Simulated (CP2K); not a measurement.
**C2H3OSi− (SMILES C#C[SiH-]O): AM1**

Aim: the vertical singlet–triplet gap of C2H3OSi− at AM1, from 2 runs. 

Program for the calculation: CP2K 2026.2.

5 further runs of the same task are left out: 3 that didn't finish, 2 set aside as unsound or not needed.

## 1. The structure to begin with

The species is C2H3OSi− (7 atoms), meant as a singlet with charge -1. SMILES: `C#C[SiH-]O`. The coordinates come from a GFN2-xTB relaxation. This is one conformer, not always the lowest.

Bond lengths: C1–C2 1.210 Å, C2–Si3 1.877 Å, Si3–O4 1.707 Å, C1–H5 1.062 Å, Si3–H6 1.545 Å, O4–H7 0.960 Å. Angles: C1–C2–Si3 163.0°, C2–Si3–O4 104.5°, C2–C1–H5 177.0°, C2–Si3–H6 96.7°, O4–Si3–H6 101.0°, Si3–O4–H7 115.9°.

## 2. Energy and forces at AM1

calc.inp reads:

```
&GLOBAL
 PROJECT calc
 RUN_TYPE ENERGY_FORCE
 PRINT_LEVEL MEDIUM
&END GLOBAL

&FORCE_EVAL
 METHOD QS
 &DFT
  CHARGE -1
  &QS
   METHOD AM1
   EPS_DEFAULT 1.0E-10
   &SE
    &COULOMB
     CUTOFF [angstrom] 50
     RC_RANGE [angstrom] 0
    &END COULOMB
    &EXCHANGE
     CUTOFF [angstrom] 50
     RC_RANGE [angstrom] 0
    &END EXCHANGE
   &END SE
  &END QS
  &POISSON
   PERIODIC NONE
   POISSON_SOLVER ANALYTIC
  &END POISSON
  &SCF
   SCF_GUESS ATOMIC
   EPS_SCF 1.0E-06
   MAX_SCF 150
   ADDED_MOS 2
   &DIAGONALIZATION
    ALGORITHM STANDARD
   &END DIAGONALIZATION
   &MIXING
    METHOD DIRECT_P_MIXING
    ALPHA 0.4
   &END MIXING
  &END SCF
  &PRINT
   &MOMENTS
    PERIODIC F
    REFERENCE COM
    MAX_MOMENT 1
   &END MOMENTS
   &MO ON
    ENERGIES T
    OCCUPATION_NUMBERS T
    NDIGITS 6
    &EACH
     QS_SCF 0
    &END EACH
    ADD_LAST NUMERIC
   &END MO
   &HIRSHFELD OFF
   &END HIRSHFELD
  &END PRINT
 &END DFT
 &SUBSYS
  &CELL
   ABC 13.3 16.7 14.7
   PERIODIC NONE
  &END CELL
  &COORD
   C      7.068390     7.029785     8.231625
   C      6.841130     8.209225     8.085185
   Si     5.977790     9.873215     7.991265
   O      6.167220    10.363485     6.367195
   H      7.322210     6.005565     8.354595
   H      7.091720    10.694435     8.678905
   H      7.062320    10.333685     6.021095
  &END COORD
 &END SUBSYS
 &PRINT
  &FORCES ON
  &END FORCES
 &END PRINT
&END FORCE_EVAL
```

Command:

```console
$ OMP_NUM_THREADS=1 cp2k.psmp calc.inp > calc.out
```

The log of the run, cut to the lines that bear on the results:

```text
CP2K| version string:                                       CP2K version 2026.2
[...]
 GLOBAL| Method name                                                        CP2K
[...]
 GLOBAL| Run type                                                   ENERGY_FORCE
[...]
                             - Atoms:                                          7
[...]
                             - Spherical basis functions:                     19
[...]
 Number of electrons:                                                         22
[...]
     1 P_Mix/Diag. 0.40E+00    0.0     0.95360255       -20.8497767884 -2.08E+01
[...]
    18 DIIS/Diag.  0.12E-06    0.0     0.00000084       -25.7657229670 -6.89E-12
  *** SCF run converged in    18 steps ***
  Core-core repulsion energy [eV]:                           1015.22159958427972
  Core Hamiltonian energy [eV]:                             -1156.47902045725414
  Two-electron integral energy [eV]:                        -1119.72711424903468
  Electronic energy [eV]:                                   -1716.34257758177159
  Total energy [eV]:                                         -701.12097799749188
  Atomic reference energy [eV]:                               699.80413987876841
  Heat of formation [kcal/mol]:                               -30.36701082966231
[...]
 SE_DIPOLE| Moment [Debye]         -2.34560310       1.82732436       1.16743474
 SE_DIPOLE| Derivative [a.u.]       0.00000000       0.00000000       0.00000000
 ENERGY| Total FORCE_EVAL ( QS ) energy [hartree]            -25.765722967028417
 FORCES| Atomic forces [hartree/bohr]
 FORCES|   Atom     x               y               z               |f|
 FORCES|      1  6.93422488E-03  3.45038673E-03 -1.14116518E-03   7.82885057E-03
 FORCES|      2 -2.78461328E-02  1.27344651E-02  3.48014722E-03   3.08169619E-02
 FORCES|      3  4.05234563E-02 -3.01487754E-02  5.04187217E-02   7.13662852E-02
 FORCES|      4  5.25138611E-03  1.75031661E-02 -5.91618349E-02   6.19197916E-02
 FORCES|      5 -7.07711480E-04  4.78864331E-03 -9.15554631E-04   4.92647953E-03
 FORCES|      6 -1.53045929E-02 -6.54198986E-03 -2.77571808E-03   1.68740276E-02
 FORCES|      7 -8.85063004E-03 -1.78589606E-03  1.00954039E-02   1.35440118E-02
 FORCES| Sum    -2.77555756E-17  4.02455846E-16 -2.08166817E-16
 FORCES| Total atomic force                                       4.53954297E-16
[...]
```

Wall time 0.44 s (1 thread of Arm Neoverse N1, shared host); peak memory 0.14 GiB.

## 3. The triplet, same level

job.inp reads:

```
&FORCE_EVAL
   METHOD QUICKSTEP
   &DFT
      CHARGE -1
      MULTIPLICITY 3
      UKS T
      &QS
         METHOD AM1
         EPS_DEFAULT 1.0E-10
         &SE
            &COULOMB
               CUTOFF [angstrom] 50
               RC_RANGE [angstrom] 0
            &END
            &EXCHANGE
               CUTOFF [angstrom] 50
               RC_RANGE [angstrom] 0
            &END
         &END
      &END
      &POISSON
         PERIODIC NONE
         POISSON_SOLVER ANALYTIC
      &END
      &SCF
         SCF_GUESS ATOMIC
         EPS_SCF 1.0E-06
         MAX_SCF 100
         ADDED_MOS 8
         &DIAGONALIZATION
            ALGORITHM STANDARD
         &END
         &MIXING
            METHOD DIRECT_P_MIXING
            ALPHA 0.4
         &END
      &END
      &PRINT
         &MOMENTS
            PERIODIC F
            REFERENCE COM
            MAX_MOMENT 1
         &END
         &MO ON
            ENERGIES T
            OCCUPATION_NUMBERS T
            NDIGITS 6
            &EACH
               QS_SCF 0
            &END
            ADD_LAST NUMERIC
         &END
         &HIRSHFELD OFF
         &END
      &END
   &END
   &SUBSYS
      &CELL
         ABC [angstrom] 13.3 16.7 14.7
         PERIODIC NONE
      &END
      &COORD
         C      7.068390     7.029785     8.231625
         C      6.841130     8.209225     8.085185
         Si     5.977790     9.873215     7.991265
         O      6.167220    10.363485     6.367195
         H      7.322210     6.005565     8.354595
         H      7.091720    10.694435     8.678905
         H      7.062320    10.333685     6.021095
      &END
   &END
   &PRINT
      &FORCES ON
      &END
   &END
&END

&GLOBAL
   PROJECT job
   RUN_TYPE ENERGY_FORCE
   PRINT_LEVEL MEDIUM
&END
```

Command:

```console
$ OMP_NUM_THREADS=1 cp2k.psmp job.inp > job.out
```

The log of the run, cut to the lines that bear on the results:

```text
CP2K| version string:                                       CP2K version 2026.2
[...]
 GLOBAL| Method name                                                        CP2K
[...]
 GLOBAL| Run type                                                   ENERGY_FORCE
[...]
                             - Atoms:                                          7
[...]
                             - Spherical basis functions:                     19
[...]
 Number of electrons:                                                         12
[...]
     1 P_Mix/Diag. 0.40E+00    0.0     0.47483432       -20.8497767884 -2.08E+01
[...]
    45 DIIS/Diag.  0.85E-07    0.0     0.00000027       -25.6999304086 -4.62E-13
  *** SCF run converged in    45 steps ***
  Core-core repulsion energy [eV]:                           1015.22159958427972
  Core Hamiltonian energy [eV]:                             -1155.55199321739610
  Two-electron integral energy [eV]:                        -1118.00055560355690
  Electronic energy [eV]:                                   -1714.55227101917467
  Total energy [eV]:                                         -699.33067143489484
  Atomic reference energy [eV]:                               699.80413987876841
  Heat of formation [kcal/mol]:                                10.91844256190839
[...]
 SE_DIPOLE| Moment [Debye]          0.32575594       1.05106681      -0.69509948
 SE_DIPOLE| Derivative [a.u.]       0.00000000       0.00000000       0.00000000
 ENERGY| Total FORCE_EVAL ( QS ) energy [hartree]            -25.699930408589037
 FORCES| Atomic forces [hartree/bohr]
 FORCES|   Atom     x               y               z               |f|
 FORCES|      1  7.52576976E-03 -2.85881524E-03  2.64456215E-04   8.05481050E-03
 FORCES|      2 -2.94552712E-02  1.74625496E-02 -1.22256485E-02   3.63595946E-02
 FORCES|      3  3.67721736E-02 -2.78944528E-02  6.58000728E-02   8.03737695E-02
 FORCES|      4  9.59999857E-03  1.02336813E-02 -5.01619990E-02   5.20875642E-02
 FORCES|      5 -1.05484559E-03  5.08540151E-03  1.41817460E-03   5.38379299E-03
 FORCES|      6 -1.97844617E-02 -1.36019172E-03 -1.67931544E-03   1.99021392E-02
 FORCES|      7 -3.60336353E-03 -6.68172600E-04 -3.41574066E-03   5.00978718E-03
 FORCES| Sum    -1.94289029E-16 -1.11022302E-16  3.33066907E-16
 FORCES| Total atomic force                                       4.01257702E-16
[...]
```

Run time: 0.56 s. Hardware: 1 thread of Arm Neoverse N1, shared host; peak memory 0.14 GiB.

## 4. What came out

Level: AM1.

```
                                          quantity           value
                             singlet: total energy    -25.76572 Eh
                              singlet: HOMO energy        -1.75 eV
                              singlet: LUMO energy         6.43 eV
                            singlet: HOMO–LUMO gap         8.18 eV
singlet: heat of formation at this unrelaxed shape  -30.4 kcal/mol
                 singlet: largest force on an atom      3.670 eV/Å
                             triplet: total energy    -25.69993 Eh
       triplet: HOMO energy (highest over α and β)         0.03 eV
        triplet: LUMO energy (lowest over α and β)         4.93 eV
triplet: heat of formation at this unrelaxed shape   10.9 kcal/mol
                 triplet: largest force on an atom      4.133 eV/Å
  vertical energy of the triplet above the singlet        1.790 eV
```

**Reading.** At this shape the triplet lies 1.79 eV (173 kJ/mol) above the singlet. The largest force (singlet) is 3.67 eV/Å: the shape isn't a stationary point for this species at this level. 
